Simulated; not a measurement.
**Ga4SeS: what a guessed cell relaxes into**

Where does this trial cell of Ga4SeS go when cell and atoms are let free?

Computed with an electronic-structure code (DFT PBE, scalar-relativistic, plane waves, PAW, unless a step's input says otherwise).

### 1 The system as given

Symmetry: F-43m, No. 216, cubic system. The conventional cell has a = 8.047 Å, b = 8.047 Å, c = 8.047 Å, α = 90.00°, β = 90.00°, γ = 90.00°. Ga (site symmetry 3m) is surrounded by 6 Ga at 2.81 to 2.88 Å and 3 S at 3.33 Å and 3 Se at 3.34 Å. Se (site symmetry -43m) has 12 Ga at 3.34 Å as nearest neighbours. Around S (site symmetry -43m) lie 12 Ga at 3.33 Å.

Structure file:

```
CELL_PARAMETERS angstrom
0.00000 4.02371 4.02371
4.02371 0.00000 4.02371
4.02371 4.02371 0.00000
ATOMIC_POSITIONS crystal
Ga 0.12965 0.62345 0.62345
Ga 0.62345 0.12965 0.62345
Ga 0.62345 0.62345 0.62345
Ga 0.62345 0.62345 0.12965
Se 0.00000 0.00000 0.00000
S 0.25000 0.25000 0.25000
```

The cell is invented: species swapped into a database cell of YMgNi4 (F-43m, No. 216), with Se on the Y sites, S on the Mg sites and Ga on the Ni sites. Lengths come from tabulated atomic sizes and are only a guess.

### 2 A first look at the guess

Input file input.yaml:

```yaml
crystal:
  lattice:
    - [0.0, 4.02371145, 4.02371145]
    - [4.02371145, 0.0, 4.02371145]
    - [4.02371145, 4.02371145, 0.0]
  atoms:
    - { symbol: Ga, position: [0.12964863, 0.62345046, 0.62345046] }
    - { symbol: Ga, position: [0.62345046, 0.12964863, 0.62345046] }
    - { symbol: Ga, position: [0.62345046, 0.62345046, 0.62345046] }
    - { symbol: Ga, position: [0.62345046, 0.62345046, 0.12964863] }
    - { symbol: Se, position: [0.0, 0.0, 0.0] }
    - { symbol: S, position: [0.25, 0.25, 0.25] }
basis:
  ecutwfc: 420
kpoints:
  mp_grid: { grid: [4, 4, 4] }
hamiltonian:
  xc: pbe
scf:
  occupations: { method: gaussian, width: 0.1 }
  lower_state_search: "off"
output:
  forces: true
  stress: true
  eigenvalues: true
```

On the command line:

```console
$ dft run input.yaml --threads 1 --pin off --max-ram 2560MiB --backend cpu --events-out ev --progress --plain --runs-dir out
```

What it wrote:

```text
Warning: RAYON_NUM_THREADS=1 ignored (pool sized by the plan → 1); use --threads N
Engine: dft, x86_64-unknown-linux-gnu
Pseudopotentials: kind: paw
Pseudopotential: Ga, paw, valence charge 13, recommended cutoff 420 eV (normal), Ga.paw
Pseudopotential: Se, paw, valence charge 16, recommended cutoff 420 eV (normal), Se.paw
Pseudopotential: S, paw, valence charge 6, recommended cutoff 420 eV (normal), S.paw
Functional definition: PBE
  parameter kappa = 0.804
  parameter beta = 0.06672455060314922
  exchange = pbe_x(kappa = kappa, mu = beta*pi^2/3)
  correlation = pbe_c(beta = beta)
Crystal: 6 atoms, lattice volume = 130.290 Å³
Basis set: ecut = 420 eV, 2637 PW (Γ), exchange–correlation on 80×80×80 points (8 copies of the dense FFT grid, shifted against one another)
Bands: 45, of which v1, the nominal top of the filled ones, is band 37 counted from 1 (36 counted from 0)
Symmetry: 24 space group operations
Space group: F-43m (ITA 216), of the structure as read, at distance tolerance 5.1e-5 Å
k-points: 8 of 64 (time reversal used)
Non-local potential: Ga, projectors of the file, l = 0: 2, l = 1: 2, l = 2: 3, l = 3: 1
Non-local potential: Se, projectors of the file, l = 0: 2, l = 1: 2, l = 2: 3, l = 3: 1
Non-local potential: S, projectors of the file, l = 0: 2, l = 1: 2, l = 2: 2
PAW form: soft (Blöchl's): semilocal exchange-correlation on the pseudo side does not see the compensation charge
PAW one-centre angular grid: Ga, 590 points (default); XC on 64 Gauss nodes
PAW one-centre angular grid: Se, 590 points (default); XC on 64 Gauss nodes
PAW one-centre angular grid: S, 110 points (default); XC on 64 Gauss nodes
Initial density: superposition of atomic densities (neutral atoms: chi_scale 0, normalization atom), corrected by the library's trained network
Initial wavefunctions: pseudopotential atomic-orbital guess
Functional: x = pbe(κ = 0.804, μ = 0.2195149727645171), c = pbe(β = 0.06672455060314922)
SCF iter   1: F=—  HF=-21502.175361 eV  |F-HF|=—  |Δ(HF+E_count)|=         —  Δρ=2.13e-3  dr2=1.06e-2  ethr=1.77e-3  ⟨swp⟩=6.4  Hψ=1343  notcnv=0
preconditioner: auto → Resta (q_TF=auto, 2.483 Å⁻¹)  ε∞=4.5  [insulator: Δε(μ)=0.149 eV  Ē_g=13.949 eV  σ=0.100 eV  W_gap=0.70  n_scr=26 (ndim 8)  ℏωp=26.0 eV  f_vac=0.000  D(μ)=2.07/eV (n_scr^D=14)  ε∞_Penn≈4.5]
SCF iter   2: F=—  HF=-21502.171339 eV  |F-HF|=—  |Δ(HF+E_count)|=   4.02e-3  Δρ=1.27e-3  dr2=3.55e-3  ethr=1.43e-5  ⟨swp⟩=2.0  Hψ=575  notcnv=0
SCF iter   3: F=—  HF=-21502.170893 eV  |F-HF|=—  |Δ(HF+E_count)|=   4.46e-4  Δρ=6.71e-4  dr2=5.24e-4  ethr=4.80e-6  ⟨swp⟩=2.0  Hψ=590  notcnv=0
automatic band count: iteration 3 solves 44 bands in place of 45: the levels show a gap, and the empty bands left out lie too high to hold charge; the band table lists the bands solved (type scf.n_extra_bands for more)
SCF iter   4: F=—  HF=-21502.170394 eV  |F-HF|=—  |Δ(HF+E_count)|=   4.99e-4  Δρ=1.32e-4  dr2=2.42e-5  ethr=7.08e-7  ⟨swp⟩=2.0  Hψ=576  notcnv=0
SCF iter   5: F=—  HF=-21502.170379 eV  |F-HF|=—  |Δ(HF+E_count)|=   1.54e-5  Δρ=5.00e-5  dr2=2.62e-6  ethr=3.27e-8  ⟨swp⟩=2.0  Hψ=639  notcnv=0
SCF iter   6: F=—  HF=-21502.170378 eV  |F-HF|=—  |Δ(HF+E_count)|=   9.34e-7  Δρ=1.28e-5  dr2=1.66e-7  ethr=3.54e-9  ⟨swp⟩=2.0  Hψ=639  notcnv=0
SCF iter   7: F=-21502.170378 eV  HF=-21502.170378 eV  |F-HF|=1.37e-9  |Δ(HF+E_count)|=   9.36e-8  Δρ=2.75e-6  dr2=8.03e-9  ethr=1.35e-10  ⟨swp⟩=7.4  Hψ=1406  notcnv=0
SCF 1 converged in 7 iterations: F = -21502.170378 eV  dr2 = 8.03e-9
SCF converged after 7 iterations
Free energy (F): -21502.170378 eV
Harris-Foulkes:  -21502.170378 eV  (|F-HF|=1.37e-9)
Internal energy: -21502.159586 eV  (E = F + TS)
E sigma→0 (E₀):  -21502.164982 eV
Entropy (-TS):   -0.010791 eV (-1.799 meV/atom)
Fermi energy:    7.215226 eV
--- Per-component energies (eV) ---
  E_band       = -623.761732
  E_kinetic    = 673.417476
  E_local      = -10390.669085  (includes V_loc(G=0)·N_el)
  E_nonlocal   = 1119.429263
  E_hartree    = 4893.371639
  E_xc         = -475.255302
  E_vxc        = -412.637736  (∫ρ·V_xc dr)
  E_paw        = -10448.426099  (= ΣΔE_a)
  E_vpaw       = -1400.050564  (= ΣTr[D̂ρ^β])
  E_aug_tail   = -0.001032  (compensation charges beyond the density's cutoff)
  E_ewald      = -6874.026446
  E_smearing   = -0.010791  (= −TS)
  E_closure    = 0.000000  (closes the sum)
  Σ components = -21502.170378   (vs F -21502.170378, Δ=0.00e0)
--- Forces (eV/Å), atoms counted from 1 ---
  atom   1  Ga     0.13303611    -0.13303611    -0.13303611
  atom   2  Ga    -0.13303611     0.13303611    -0.13303611
  atom   3  Ga     0.13303611     0.13303611     0.13303611
  atom   4  Ga    -0.13303611    -0.13303611     0.13303611
  atom   5  Se     0.00000000    -0.00000000     0.00000000
  atom   6  S     -0.00000000     0.00000000    -0.00000000
  max |Σ_I F_I| component: 6.01e-17 eV/Å
--- Stress (GPa, compression-positive) ---
       -2.216707       0.000000      -0.000000
        0.000000      -2.216707       0.000000
       -0.000000       0.000000      -2.216707
  P = ⅓ Tr σ = -2.2167 GPa (-22.167 kbar)
--- Band table (eV; the first three rows and the last of 8) ---
  k-point 0: bands = ["-39.8429", "-39.8429", "-39.8424", "-39.8424", "-39.8424", "-7.6298", "-7.5000", "-7.5000", "-7.5000", "-7.4821", "-7.4821", "-7.3610", "-7.3610", "-7.3610", "-7.2518", "-7.2518", "-7.2518", "-7.2388", "-7.2388", "-7.2019", "-7.2019", "-7.2019", "-7.1170", "-7.1170", "-7.1170", "-5.2094", "-3.5097", "-0.4819", "4.0005", "4.2279", "4.2279", "4.2279", "4.6525", "4.6525", "4.6525", "5.6188", "5.6188", "5.6188", "8.0790", "8.0790", "9.9707", "9.9707", "9.9707", "15.1067"]
  k-point 1: bands = ["-39.8429", "-39.8429", "-39.8424", "-39.8424", "-39.8424", "-7.5909", "-7.4866", "-7.4859", "-7.4859", "-7.4436", "-7.4436", "-7.3640", "-7.3466", "-7.3466", "-7.2662", "-7.2662", "-7.2520", "-7.2502", "-7.2441", "-7.2441", "-7.2071", "-7.2071", "-7.1624", "-7.1624", "-7.1170", "-5.0107", "-3.6297", "-0.6724", "2.1204", "3.7429", "3.7429", "4.3487", "4.7647", "4.7647", "5.8001", "5.8001", "6.6754", "7.3844", "8.7635", "9.4404", "9.4404", "9.8315", "9.8315", "13.9439"]
  k-point 2: bands = ["-39.8429", "-39.8429", "-39.8424", "-39.8424", "-39.8424", "-7.5548", "-7.4803", "-7.4803", "-7.4405", "-7.3665", "-7.3519", "-7.3519", "-7.3294", "-7.3291", "-7.3291", "-7.2987", "-7.2987", "-7.2683", "-7.2683", "-7.2523", "-7.2379", "-7.2379", "-7.1930", "-7.1930", "-7.1170", "-4.7371", "-3.8126", "-0.9174", "1.3950", "3.7040", "3.7040", "4.1007", "4.1007", "5.2371", "6.2194", "6.9267", "6.9267", "8.0852", "9.0031", "9.0031", "11.5220", "11.5631", "11.5631", "12.2101"]
  k-point 7: bands = ["-39.8429", "-39.8429", "-39.8424", "-39.8424", "-39.8424", "-7.4661", "-7.4589", "-7.4574", "-7.4435", "-7.3723", "-7.3673", "-7.3549", "-7.3516", "-7.3171", "-7.3082", "-7.3081", "-7.2938", "-7.2855", "-7.2752", "-7.2521", "-7.2507", "-7.2129", "-7.2103", "-7.2003", "-7.1987", "-4.5480", "-3.9137", "-0.3484", "-0.1352", "2.9967", "3.1187", "4.6353", "4.7771", "6.9195", "7.0488", "7.1533", "7.2931", "8.9298", "8.9470", "8.9996", "9.1836", "11.5043", "11.5276", "12.0073"]
```

Run time: 1.2 s. Hardware: 1 thread of AMD EPYC 9R45 (Zen 5), shared host; peak memory 0.43 GiB.

Read-out: pressure -2.2 GPa, largest force 0.23 eV/Å, gap on this mesh none (metal). The relaxation goes to the converged mesh at once.

(Continued in part 2 of 2.)
